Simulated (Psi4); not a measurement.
**UPBE/6-311+G(d,p) (sweep point 5) run of SiF3 (trifluorosilyl)**

Aim: the vertical doublet–quartet gap of SiF3 (trifluorosilyl) at UPBE/6-311+G** (sweep point 5), from 2 runs. 

The calculation is run with Psi4 1.11.

4 further runs of the same task are left out: 4 set aside as unsound or not needed.

### Step 1. The system as given

SiF3 has 4 atoms, charge 0, and is taken as a doublet. SMILES: `F[Si](F)F`. The shape is that of a PBE0-D4/def2-TZVP optimisation.

Bond lengths: F1–Si2 1.581 Å, Si2–F3 1.581 Å, Si2–F4 1.581 Å. Angles: F1–Si2–F3 107.9°, F1–Si2–F4 107.9°, F3–Si2–F4 107.9°.

### Step 2. The energy at UPBE/6-311+G(d,p) (sweep point 5)

job.inp

```
memory 1600 MB

molecule m {
  0 2
  F      1.48315155    -0.95816673     2.17639758
  Si    -0.53432006     0.40262505     0.44272504
  F     -1.87887910    -1.68610813    -1.21762613
  F      0.93004761     2.24164982    -1.40149648
  units bohr
  symmetry c1
}

set basis 6-311+G**
set reference uks
set puream true
set scf_type pk
set dft_radial_points 75
set dft_spherical_points 302
set maxiter 100

e, wfn = energy('pbe', return_wfn=True)
```

Started as:

```bash
$ psi4 job.inp job.out -n 1
```

job.out:

```text
[...]
  Running in c1 symmetry.
[...]
  Nuclear repulsion =  176.798451345898798
[...]
  Multiplicity = 2
[...]
  Nalpha       = 21
  Nbeta        = 20
[...]
    Number of basis functions: 96
[...]
   @UKS iter   1:  -588.66107152482107   -2.12776e-01   7.95556e-03 ADIIS/DIIS
[...]
   @UKS iter   8:  -588.82010845283980   -1.02204e-09   9.65444e-07 DIIS
[...]
   @S^2 Observed:                7.511393451E-01
[...]
    Orbital Energies [Eh]
    ---------------------
    Alpha Occupied:
       1A    -65.520885     2A    -24.287415     3A    -24.287406
       4A    -24.287397     5A     -5.171884     6A     -3.582941
       7A     -3.582940     8A     -3.582807     9A     -1.154079
      10A     -1.127445    11A     -1.127425    12A     -0.549295
      13A     -0.480957    14A     -0.480943    15A     -0.452708
      16A     -0.426920    17A     -0.426914    18A     -0.403038
      19A     -0.403016    20A     -0.385447    21A     -0.246950
    Alpha Virtual:
      22A     -0.017856    23A     -0.017825    24A     -0.003354
      25A      0.012347    26A      0.056115    27A      0.056130
[...]
  @UKS Final Energy:  -588.82010845283980
   => Energetics <=
    Nuclear Repulsion Energy =            176.7984513458987976
    One-Electron Energy =               -1170.6551623317759550
    Two-Electron Energy =                 457.0394126435634234
    DFT Exchange-Correlation Energy =     -52.0028101105260561
    Empirical Dispersion Energy =           0.0000000000000000
    VV10 Nonlocal Energy =                  0.0000000000000000
    Total Energy =                       -588.8201084528398042
[...]
 Multipole Moments:
 ------------------------------------------------------------------------------------
     Multipole            Electronic (a.u.)      Nuclear  (a.u.)        Total (a.u.)
 ------------------------------------------------------------------------------------
 L = 1.  Multiply by 2.5417464519 to convert [e a0] to [Debye]
 Dipole X            :          0.0348320           -0.3567990           -0.3219670
 Dipole Y            :         -0.0264494            0.2688580            0.2424086
 Dipole Z            :         -0.0289973            0.2956353            0.2666379
 Magnitude           :                                                    0.4832396
[...]
```

Wall time 7.8 s (1 thread of Intel Xeon at 2.70GHz, shared host); peak memory 0.55 GiB.

### Step 3. The quartet

calc.dat

```
memory 1600 mb

molecule molecule1 {
  0 4
  F      1.48315155    -0.95816673     2.17639758
  Si    -0.53432006     0.40262505     0.44272504
  F     -1.87887910    -1.68610813    -1.21762613
  F      0.93004761     2.24164982    -1.40149648
  units bohr
  symmetry c1
}

set reference uks
set puream true
set scf_type pk
set dft_radial_points 75
set dft_spherical_points 302
set maxiter 100

energy_value, wavefunction = energy("pbe/6-311+G**", return_wfn=True)
```

Started as:

```bash
$ psi4 calc.dat calc.out -n 1
```

calc.out:

```text
[...]
  Running in c1 symmetry.
[...]
  Nuclear repulsion =  176.798451345898798
[...]
  Multiplicity = 4
[...]
  Nalpha       = 22
  Nbeta        = 19
[...]
    Number of basis functions: 96
[...]
   @UKS iter   1:  -588.37863824082342    6.96570e-02   5.12100e-03 ADIIS/DIIS
[...]
   @UKS iter  19:  -588.44108486212770   -4.31619e-08   6.77135e-07 DIIS
[...]
   @S^2 Observed:                3.752333382E+00
[...]
    Orbital Energies [Eh]
    ---------------------
    Alpha Occupied:
       1A    -65.547608     2A    -24.396415     3A    -24.393324
       4A    -24.393322     5A     -5.200105     6A     -3.612830
       7A     -3.610645     8A     -3.609459     9A     -1.248111
      10A     -1.224584    11A     -1.222767    12A     -0.625074
      13A     -0.568138    14A     -0.567460    15A     -0.529469
      16A     -0.529389    17A     -0.526906    18A     -0.502054
      19A     -0.488618    20A     -0.487663    21A     -0.266350
      22A     -0.054402
    Alpha Virtual:
      23A     -0.050830    24A     -0.048722    25A      0.001737
[...]
  @UKS Final Energy:  -588.44108486212770
   => Energetics <=
    Nuclear Repulsion Energy =            176.7984513458987976
    One-Electron Energy =               -1167.5758107544500035
    Two-Electron Energy =                 454.1699645724966672
    DFT Exchange-Correlation Energy =     -51.8336900260731639
    Empirical Dispersion Energy =           0.0000000000000000
    VV10 Nonlocal Energy =                  0.0000000000000000
    Total Energy =                       -588.4410848621276955
[...]
 Multipole Moments:
 ------------------------------------------------------------------------------------
     Multipole            Electronic (a.u.)      Nuclear  (a.u.)        Total (a.u.)
 ------------------------------------------------------------------------------------
 L = 1.  Multiply by 2.5417464519 to convert [e a0] to [Debye]
 Dipole X            :          1.0915963           -0.3567990            0.7347973
 Dipole Y            :         -0.5270955            0.2688580           -0.2582375
 Dipole Z            :         -0.6385352            0.2956353           -0.3429000
 Magnitude           :                                                    0.8509960
[...]
```

It took 12 s on 1 thread of Intel Xeon at 2.70GHz, shared host; peak memory 0.55 GiB.

### Step 4. What came out

Level: UPBE/6-311+G** (sweep point 5).

| quantity | value |
| --- | --- |
| doublet: total energy | -588.82011 Eh |
| doublet: dipole moment | 1.23 D |
| doublet: HOMO energy (highest over α and β) | -6.72 eV |
| doublet: LUMO energy (lowest over α and β) | -4.66 eV |
| doublet: ⟨S²⟩ | 0.751 |
| quartet: total energy | -588.44108 Eh |
| quartet: dipole moment | 2.16 D |
| quartet: HOMO energy (highest over α and β) | -1.48 eV |
| quartet: ⟨S²⟩ | 3.752 |
| vertical energy of the quartet above the doublet | 10.314 eV |

**Reading.** At this shape the quartet lies 10.31 eV (995 kJ/mol) above the doublet.
